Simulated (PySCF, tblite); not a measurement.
**C₅H₁₀AlFS: geometry, infrared bands and NMR shifts**

What infrared bands and NMR shifts should C₅H₁₀AlFS (`C[S@+]1C[C@@]2(C[C@@H]2F)[AlH2-]1`) show?

The runs use tblite 0.8.0 and PySCF 2.14.0, with density-fitted response routines of our own; the level of theory stands in each step. All values are computed, except where a source is named. Atoms are numbered from 0 throughout.

**1. The starting structure**

18 atoms, charge 0, multiplicity 1; geometry from: force field or distance geometry start.

Bonds of the start (Å): C0–S1 1.79, S1–C2 1.77, C2–C3 1.48, C3–C4 1.48, C4–C5 1.53, C5–F6 1.39, C3–Al7 1.95, Al7–S1 2.24, C5–C3 1.50, C0–H8 1.12, C0–H9 1.10, C0–H10 1.10, C2–H11 1.11, C2–H12 1.09, C4–H13 1.12, C4–H14 1.10, C5–H15 1.09, Al7–H16 1.58, Al7–H17 1.60.

**2. Optimising the geometry with GFN2-xTB**

The job: settings as JSON, then the geometry in Å.

```
{"job": {"kind": "relax", "xc": "GFN2-xTB", "basis": "xTB"}, "charge": 0, "multiplicity": 1}
C      2.906000    -0.249400    -0.755100
S      1.169100    -0.678200    -0.824300
C      0.099600     0.678600    -1.197900
C     -0.913200     0.127900    -0.274800
C     -2.295700     0.636200    -0.109600
C     -2.048000    -0.751800    -0.696600
F     -2.364100    -1.770400     0.189500
Al     0.278300    -0.321000     1.200300
H      3.423800    -1.119200    -0.279200
H      3.301600    -0.044400    -1.760000
H      3.000300     0.619900    -0.087900
H      0.519800     1.627900    -0.795300
H     -0.192800     0.775900    -2.238300
H     -2.735800     1.346200    -0.855300
H     -2.672400     0.739400     0.913700
H     -2.303000    -0.895100    -1.743000
H      0.847300     0.921900     1.991700
H     -0.029600    -1.638200     2.045700
```

Started as:

```console
$ OMP_NUM_THREADS=1 python probes_run.py task.json out
```

One launch serves the whole session: the jobs run in the order shown.

The program printed:

```text
step      E/eV     max force
  0    -674.25036    3.336
  1    -674.65970    1.834
  2    -674.90031    0.956
  3    -674.97918    0.680
  4    -675.05512    0.591
  5    -675.11317    0.513
  6    -675.14644    0.444
  7    -675.17471    0.391
  8    -675.20247    0.416
  9    -675.23231    0.421
 10    -675.25573    0.348
 11    -675.27034    0.278
 12    -675.28200    0.263
 13    -675.29498    0.279
 14    -675.30942    0.311
 15    -675.32452    0.308
 16    -675.33931    0.264
 17    -675.35438    0.287
 18    -675.37081    0.315
 19    -675.38768    0.338
 20    -675.40338    0.297
 21    -675.41693    0.256
 22    -675.42775    0.302
 23    -675.43641    0.249
 24    -675.44358    0.190
 25    -675.44931    0.218
 26    -675.45393    0.173
 27    -675.45782    0.193
 28    -675.46117    0.194
 29    -675.46428    0.148
 30    -675.46721    0.163
 31    -675.46982    0.116
 32    -675.47207    0.124
 33    -675.47392    0.124
 34    -675.47546    0.091
 35    -675.47686    0.094
 36    -675.47827    0.093
 37    -675.47973    0.097
 38    -675.48118    0.105
 39    -675.48256    0.086
 40    -675.48395    0.094
 41    -675.48549    0.117
 42    -675.48724    0.135
 43    -675.48927    0.139
 44    -675.49145    0.129
 45    -675.49374    0.119
 46    -675.49607    0.151
 47    -675.49837    0.149
 48    -675.50040    0.128
 49    -675.50249    0.106
 50    -675.50431    0.112
 51    -675.50626    0.113
 52    -675.50802    0.104
 53    -675.50986    0.108
 54    -675.51192    0.134
 55    -675.51426    0.148
 56    -675.51617    0.113
 57    -675.51782    0.102
 58    -675.51921    0.096
 59    -675.52101    0.096
 60    -675.52284    0.118
 61    -675.52492    0.099
 62    -675.52651    0.092
 63    -675.52800    0.103
 64    -675.52967    0.114
 65    -675.53169    0.112
 66    -675.53381    0.167
 67    -675.53614    0.140
 68    -675.53875    0.124
 69    -675.54195    0.119
 70    -675.54396    0.092
 71    -675.54590    0.093
 72    -675.54700    0.117
 73    -675.54841    0.115
 74    -675.55058    0.088
 75    -675.55403    0.138
 76    -675.55651    0.127
 77    -675.55969    0.139
 78    -675.56258    0.120
 79    -675.56547    0.118
 80    -675.56801    0.143
 81    -675.56808    0.339
 82    -675.57398    0.150
 83    -675.57800    0.126
 84    -675.58618    0.240
 85    -675.59360    0.224
 86    -675.60316    0.265
 87    -675.60865    0.332
 88    -675.62071    0.212
 89    -675.62748    0.179
 90    -675.63314    0.129
 91    -675.63877    0.174
 92    -675.64285    0.185
 93    -675.64814    0.176
 94    -675.65902    0.178
 95    -675.66383    0.196
 96    -675.66953    0.188
 97    -675.67291    0.153
 98    -675.67713    0.202
 99    -675.68327    0.221
100    -675.69194    0.219
101    -675.69667    0.217
102    -675.70106    0.146
103    -675.70506    0.147
104    -675.70849    0.151
105    -675.71289    0.162
106    -675.71661    0.149
107    -675.71886    0.087
108    -675.72048    0.080
109    -675.72166    0.070
110    -675.72267    0.071
111    -675.72365    0.069
112    -675.72446    0.066
113    -675.72512    0.060
114    -675.72574    0.058
115    -675.72648    0.060
116    -675.72721    0.070
117    -675.72774    0.045
118    -675.72813    0.041
119    -675.72853    0.049
120    -675.72906    0.065
121    -675.72966    0.063
122    -675.73022    0.047
123    -675.73061    0.040
124    -675.73090    0.038
125    -675.73111    0.043
126    -675.73134    0.037
127    -675.73158    0.042
128    -675.73183    0.042
129    -675.73206    0.035
130    -675.73226    0.025
131    -675.73241    0.022
132    -675.73252    0.020
133    -675.73260    0.021
134    -675.73266    0.022
135    -675.73274    0.021
136    -675.73283    0.024
137    -675.73294    0.021
138    -675.73302    0.021
139    -675.73307    0.013
140    -675.73310    0.014
141    -675.73313    0.009
```

Along the way: (not every step is listed)

```tsv
step	energy from step 0 (eV)	largest force (eV/Å)
0	0.0000	3.3362
1	-0.4093	1.8336
2	-0.6499	0.9565
3	-0.7288	0.6805
4	-0.8048	0.5911
5	-0.8628	0.5128
6	-0.8961	0.4436
7	-0.9244	0.3911
8	-0.9521	0.4156
20	-1.1530	0.2972
32	-1.2217	0.1238
44	-1.2411	0.1288
56	-1.2658	0.1132
68	-1.2884	0.1235
80	-1.3176	0.1435
92	-1.3925	0.1848
104	-1.4581	0.1508
116	-1.4769	0.0700
128	-1.4815	0.0418
136	-1.4825	0.0239
137	-1.4826	0.0215
138	-1.4827	0.0212
139	-1.4827	0.0130
140	-1.4827	0.0136
141	-1.4828	0.0088
```

Close pairs (by a distance rule), those that changed most:

```tsv
bond	before (Å)	after (Å)	change (Å)
S1–Al7	2.241	2.615	+0.375
C3–Al7	1.949	2.025	+0.077
S1–C2	1.768	1.835	+0.067
Al7–H17	1.595	1.551	-0.044
C4–C5	1.527	1.485	-0.042
C2–C3	1.477	1.514	+0.037
C4–H13	1.120	1.083	-0.037
C0–H8	1.119	1.085	-0.033
```

The next job starts from the end point, and lists it.

**3. Vibrational analysis with GFN2-xTB**

The job: settings as JSON, then the geometry in Å.

```
{"job": {"kind": "ir", "xc": "GFN2-xTB", "basis": "xTB"}, "charge": 0, "multiplicity": 1}
C      2.534640     0.421968    -0.423551
S      1.608880    -0.994067    -1.063201
C      0.116690    -0.085466    -1.623926
C     -0.655182     0.175309    -0.347417
C     -1.867703     1.071624    -0.317576
C     -2.039175    -0.395923    -0.171162
F     -2.193859    -0.861284     1.144849
Al     0.176138    -0.940097     1.124280
H      3.426465     0.030939     0.055279
H      2.810283     1.069671    -1.250437
H      1.925409     0.958661     0.308670
H      0.449978     0.823250    -2.125907
H     -0.394039    -0.726703    -2.343199
H     -2.219085     1.505457    -1.245447
H     -2.025511     1.694968     0.550565
H     -2.619083    -0.999821    -0.853607
H      1.047853    -0.274374     2.215139
H     -0.091457    -2.467793     1.090233
```

The program printed:

```text
mode    cm-1     km/mol
  1      69.8      1.19
  2      86.5     11.91
  3     138.1      4.96
  4     152.2      4.66
  5     181.4      2.64
  6     208.4      4.97
  7     235.4      2.78
  8     316.6      1.78
  9     334.1      3.25
 10     388.4     70.30
 11     402.7     23.92
 12     440.0     11.61
 13     471.7     53.45
 14     524.1     17.41
 15     640.8    315.55
 16     710.6     28.05
 17     733.0     16.86
 18     770.4    353.60
 19     810.9     13.32
 20     819.8     55.19
 21     876.1      7.44
 22     913.3      3.26
 23     946.7      2.47
 24     955.9     34.89
 25     984.7     22.78
 26    1034.9     17.06
 27    1050.0      7.44
 28    1068.2     38.85
 29    1103.8      0.21
 30    1147.1      3.87
 31    1186.2     17.59
 32    1206.8     10.33
 33    1313.3      0.67
 34    1348.8     12.84
 35    1420.0      7.73
 36    1435.9      2.11
 37    1441.5      6.90
 38    1443.9      2.02
 39    1748.6    181.12
 40    1767.4    414.34
 41    2931.2      6.16
 42    2972.5     14.48
 43    2977.8     16.99
 44    3034.1      4.62
 45    3048.5     20.19
 46    3057.0     27.48
 47    3059.0      2.86
 48    3080.9     17.33
```

The strongest bands and the atoms that carry them (share of the mass-weighted mode):

```tsv
cm⁻¹	km/mol	atoms
388	70.3	H16 28 %, S1 13 %, C5 12 %, F6 12 %
472	53.5	H17 43 %, H16 38 %
641	315.6	H17 64 %, H16 19 %
770	353.6	H16 43 %, H17 42 %
820	55.2	H13 18 %, F6 17 %, H15 14 %, C4 13 %
1068	38.9	H14 37 %, C4 20 %, C5 13 %
1749	181.1	H17 95 %
1767	414.3	H16 94 %
```

**4. Shielding tensors: PBE0/pcSseg-1**

The job, as its differences from that of step 3:

```diff
@@ -1,2 +1,2 @@
-{"job": {"kind": "ir", "xc": "GFN2-xTB", "basis": "xTB"}, "charge": 0, "multiplicity": 1}
+{"job": {"kind": "nmr", "xc": "PBE0", "basis": "pcSseg-1"}, "charge": 0, "multiplicity": 1}
 C      2.534640     0.421968    -0.423551
```

Level: GIAO PBE0/pcSseg-1 NMR shielding, non-relativistic, gas phase.

The program printed:

```text
coarse grid: 15968 points
cycle   1  E = -936.2002632746  dE =  9.827e-01  |g| = 4.943e-01  |ddm| = 3.882e+00
cycle   2  E = -936.1819640444  dE =  1.830e-02  |g| = 6.200e-01  |ddm| = 8.863e-01
cycle   3  E = -936.2521377902  dE = -7.017e-02  |g| = 6.564e-02  |ddm| = 5.093e-01
cycle   4  E = -936.2529163472  dE = -7.786e-04  |g| = 2.415e-02  |ddm| = 8.621e-02
cycle   5  E = -936.2530417465  dE = -1.254e-04  |g| = 6.966e-03  |ddm| = 2.747e-02
cycle   6  E = -936.2530526364  dE = -1.089e-05  |g| = 1.829e-03  |ddm| = 8.608e-03
cycle   7  E = -936.2530534187  dE = -7.823e-07  |g| = 4.605e-04  |ddm| = 2.602e-03
final grid: 145000 points
cycle   8  E = -936.3091628602  dE = -4.170e-05  |g| = 9.622e-03  |ddm| = 3.807e-02
cycle   9  E = -936.3091431322  dE =  1.973e-05  |g| = 1.352e-02  |ddm| = 2.131e-02
cycle  10  E = -936.3091850421  dE = -4.191e-05  |g| = 1.313e-03  |ddm| = 1.302e-02
cycle  11  E = -936.3091853573  dE = -3.152e-07  |g| = 2.933e-04  |ddm| = 1.428e-03
cycle  12  E = -936.3091853737  dE = -1.640e-08  |g| = 7.291e-05  |ddm| = 3.388e-04
cycle  13  E = -936.3091853750  dE = -1.381e-09  |g| = 2.231e-05  |ddm| = 1.271e-04
cycle  14  E = -936.3091853752  dE = -1.182e-10  |g| = 5.856e-06  |ddm| = 3.113e-05
converged SCF energy = -936.3091853752

GIAO shielding tensors (ppm)
atom      isotropic    diamagn.    paramagn.     s11        s22        s33       span
  0 C      159.891     252.347     -92.456    144.618    152.810    182.246     37.627
  1 S      529.949    1057.506    -527.556    390.642    464.776    734.430    343.788
  2 C      140.267     249.375    -109.108    122.619    134.914    163.267     40.648
  3 C      166.808     251.103     -84.296    131.251    136.209    232.963    101.712
  4 C      165.344     251.655     -86.312    142.195    156.058    197.777     55.581
  5 C      102.185     251.212    -149.027     44.300     73.228    189.026    144.726
  6 F      364.049     475.681    -111.632    272.208    392.488    427.450    155.242
  7 Al     408.046     793.567    -385.521    361.290    388.976    473.871    112.581
  8 H       29.350      29.159       0.190     24.650     26.088     37.311     12.661
  9 H       29.346      29.386      -0.039     24.277     26.520     37.242     12.965
 10 H       28.210      30.646      -2.436     23.393     28.405     32.833      9.440
 11 H       29.570      31.678      -2.108     24.282     29.090     35.339     11.056
 12 H       28.882      31.129      -2.246     23.383     28.680     34.583     11.200
 13 H       31.051      30.486       0.565     25.912     27.662     39.580     13.669
 14 H       30.286      30.106       0.180     24.521     27.445     38.893     14.372
 15 H       26.958      31.669      -4.710     22.508     26.619     31.749      9.241
 16 H       27.324      28.969      -1.645     23.563     25.743     32.666      9.103
 17 H       26.911      29.526      -2.615     23.677     25.430     31.625      7.948
```

Run time: 44 s. Hardware: 1 thread of Arm Neoverse V2, shared host; peak memory 0.92 GiB.

Shifts follow as δ = σ(reference) − σ, with reference shieldings (ppm) from runs at the same level and on the same kind of geometry: 1H TMS 31.72, 13C TMS 186.9, 19F CFCl3 170.9, 33S CS2 504, 27Al AlH4- 490.0. The references are single molecules in the gas phase, so shifts against H2O, NH3, PH3, H3PO4 or CFCl3 are not on the usual liquid scales and can be off by tens of ppm. Shifts against hydride references such as AlH4− lie on their own scale. Atoms listed in one row are averaged.

```tsv
atoms	environment	σ (ppm)	δ (ppm)
C5	three-membered-ring carbon bearing a halogen	102.2	84.7
C2	sp3 CH2 bonded to S	140.3	46.7
C0	methyl carbon bonded to S	159.9	27.0
C4	three-membered-ring carbon	165.3	21.6
C3	three-membered-ring carbon	166.8	20.1
H17	hydrogen on an aluminium bonded to C, S, in a 4-membered ring	26.91	4.81
H15	hydrogen on a three-membered-ring carbon bearing a halogen	26.96	4.76
H16	hydrogen on an aluminium bonded to C, S, in a 4-membered ring	27.32	4.39
H12	hydrogen on an sp3 CH2 bonded to S	28.88	2.83
H8, H9, H10	hydrogen on a methyl carbon bonded to S	28.97	2.75
H11	hydrogen on an sp3 CH2 bonded to S	29.57	2.15
H14	hydrogen on a three-membered-ring carbon	30.29	1.43
H13	hydrogen on a three-membered-ring carbon	31.05	0.67
S1	sulfur bonded to 2 C, Al, in a 4-membered ring	530	-26
F6	fluorine on an sp3 carbon	364.0	-193.1
Al7	aluminium bonded to C, S, 2 H, in a 4-membered ring	408.0	81.9
```

Charges from the same density, by scheme (e):

```tsv
atoms	Mulliken	IAO	Hirshfeld	ESP fit
C0	-0.39	-0.50	-0.11	-0.29
S1	-0.07	0.21	0.11	-0.14
C2	-0.18	-0.32	-0.06	-0.29
C3	-0.67	-0.36	-0.16	-0.06
C4	-0.11	-0.30	-0.10	-0.53
C5	0.21	0.14	0.04	0.19
F6	-0.34	-0.29	-0.07	-0.22
Al7	0.83	0.60	0.33	0.80
```

Mayer bond orders: C0–S1 0.98, S1–C2 0.96, C2–C3 0.97, C3–C4 0.96, C4–C5 0.98, C5–F6 0.79, C3–Al7 0.59, Al7–S1 0.23, C5–C3 0.92.

Ring of atoms S1, C2, C3, Al7: NICS(0) -1.4, NICS(1) -0.5, NICS(1)zz 3.6 ppm (means of both faces).

Ring of atoms C3, C4, C5: NICS(0) -41.4, NICS(1) -8.9, NICS(1)zz -19.5 ppm (means of both faces; NICS(1) differs between them: -10.1 and -7.7).

The two faces differ (NICS(1)zz -16.9 and -22.1 ppm).

In rings of three or four atoms NICS is ruled by the nearby σ bonds, so it says little on aromaticity.

**5. Summary of results**

| quantity | value |
| --- | --- |
| strongest single infrared mode (GFN2-xTB) | 1767 cm⁻¹, 414 km/mol |
| zero-point energy (GFN2-xTB) | 81.5 kcal/mol |
| 13C shifts against TMS (PBE0/pcSseg-1) | 84.7, 46.7, 27.0, 21.6, 20.1 ppm |
| 1H shifts against TMS (PBE0/pcSseg-1, means over atoms taken as alike) | 4.81, 4.76, 4.39, 2.83, 2.75, 2.15, 1.43, 0.67 ppm |
| 33S shifts against CS2 (PBE0/pcSseg-1) | -26 ppm |
| 19F shifts against CFCl3 (PBE0/pcSseg-1) | -193.1 ppm |
| 27Al shifts against AlH4- (PBE0/pcSseg-1) | 81.9 ppm |

In words: The optimisation took 141 steps and gained 1.483 eV; among the close pairs (by a distance rule), S1–Al7 changed most, from 2.241 to 2.615 Å. All 48 modes are real, so the xTB geometry is a minimum. The strongest single mode, at 1767 cm⁻¹, moves mainly H16. Unscaled tight-binding wavenumbers are off by several per cent, some by more. Its intensities can rank the bands wrongly. C5 (three-membered-ring carbon bearing a halogen) lies farthest downfield among carbon, at 84.7 ppm; deshielded by the electronegative neighbour. At PBE0/pcSseg-1: The widest tensor belongs to S1: span 344 ppm, with a paramagnetic part of -528 ppm.
